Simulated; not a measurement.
Task: a single point in a Gaussian basis of C2H10Ge2Se, SMILES [CH3][GeH]([CH3])[Se][GeH3], with the program through its Python package. Give the script and its output. Settings: PBE0, def2-SVP basis, multiplicity 1.

Contents of `c2h10ge2se.xyz`:
```text
15

C    -1.01630    1.38920   -0.22290
Ge   -0.33850   -0.29140    0.48160
C    -1.83180   -1.37140    1.09920
Se    0.81230   -1.45840   -1.21070
Ge    2.59080    0.08360   -1.11360
H    -1.60150    1.90870    0.56320
H    -0.16740    2.03050   -0.53530
H    -1.66860    1.18600   -1.09670
H     0.61630   -0.01090    1.66970
H    -2.51760   -1.57170    0.25060
H    -1.45060   -2.33200    1.50230
H    -2.37760   -0.82540    1.89570
H     3.09250    0.20500    0.34810
H     3.74930   -0.41060   -2.01690
H     2.10870    1.46870   -1.61430
```

`energy_c2h10ge2se.py`:
```python
'''Single point of C2H10Ge2Se.'''

from pathlib import Path

import dft as az

geometry = az.Crystal.molecule_from_extxyz('c2h10ge2se.xyz')

job = geometry.calculation()
job = job.basis(gaussian='def2-SVP')
job = job.functional('PBE0')
job = job.orbitals()
out = job.run(threads=1, runs_dir='out')
summary = out.report

print('reference energy %16.6f eV' % summary['reference_energy_ev'])
print('total energy     %16.6f eV' % summary['free_energy_ev'])
print('occupied (up, down):', summary['n_occupied'], ' virtual:', summary['n_virtual'], ' frozen:', summary['n_frozen'])

state = summary['mean_field']['state']
print(f'mean field: {state["energy"]["hartree"]:.7f} Ha, <S^2> = {abs(state["spin_squared"]):.4f}, stability: {state.get("stability", {}).get("kind")}')

lines = Path(summary['orbitals_path']).read_text().splitlines()
field_of = lambda key: [line.split('=')[1].strip() for line in lines if line.startswith(key)]
orbitals = [(27.211386 * float(e), s, float(n)) for e, s, n in zip(field_of('Ene='), field_of('Spin='), field_of('Occup='))]
homo = max(e for e, _, n in orbitals if n > 0.5)
lumo = min(e for e, _, n in orbitals if n < 0.5)
for e, spin, n in sorted(orbitals):
    if homo - 10 < e < lumo + 5:
        print(f'{spin:6s} {e:10.3f} eV  occupation {n:.0f}')
```

```console
$ python energy_c2h10ge2se.py
reference energy   -180576.471167 eV
total energy       -180576.471167 eV
occupied (up, down): [60, 60]  virtual: [114, 114]  frozen: 0
mean field: -6636.0629163 Ha, <S^2> = 0.0000, stability: minimum
Alpha     -15.152 eV  occupation 2
Alpha     -13.846 eV  occupation 2
Alpha     -11.739 eV  occupation 2
Alpha     -11.681 eV  occupation 2
Alpha     -11.298 eV  occupation 2
Alpha     -11.208 eV  occupation 2
Alpha      -9.989 eV  occupation 2
Alpha      -9.856 eV  occupation 2
Alpha      -9.268 eV  occupation 2
Alpha      -8.907 eV  occupation 2
Alpha      -8.417 eV  occupation 2
Alpha      -8.195 eV  occupation 2
Alpha      -6.594 eV  occupation 2
Alpha       0.002 eV  occupation 0
Alpha       0.541 eV  occupation 0
Alpha       0.862 eV  occupation 0
Alpha       1.225 eV  occupation 0
Alpha       1.628 eV  occupation 0
Alpha       1.956 eV  occupation 0
Alpha       2.531 eV  occupation 0
Alpha       2.751 eV  occupation 0
Alpha       3.356 eV  occupation 0
Alpha       3.479 eV  occupation 0
Alpha       3.852 eV  occupation 0
Alpha       4.044 eV  occupation 0
Alpha       4.156 eV  occupation 0
Alpha       4.828 eV  occupation 0
```

Total energies depend on the basis set; only differences at equal settings carry meaning. The geometry is a force-field or estimated start, not a minimum of this method, and the basis set is short of its limit. Alpha marks a spatial orbital of a restricted run, filled by both spins. Levels such as HOMO and LUMO are orbital energies: with these approximate functionals they aren't the ionisation energy and electron affinity, and their gap isn't the fundamental gap. The whole script took 13 s on 1 thread of Intel(R) Xeon(R) Platinum 8375C CPU @ 2.90GHz (Ice Lake), on a shared host, peak memory 0.61 GiB.

(A comment or docstring line of the script was reworded after the run, the code is as it ran; lines on the test bed's own set-up are left out of the output.)
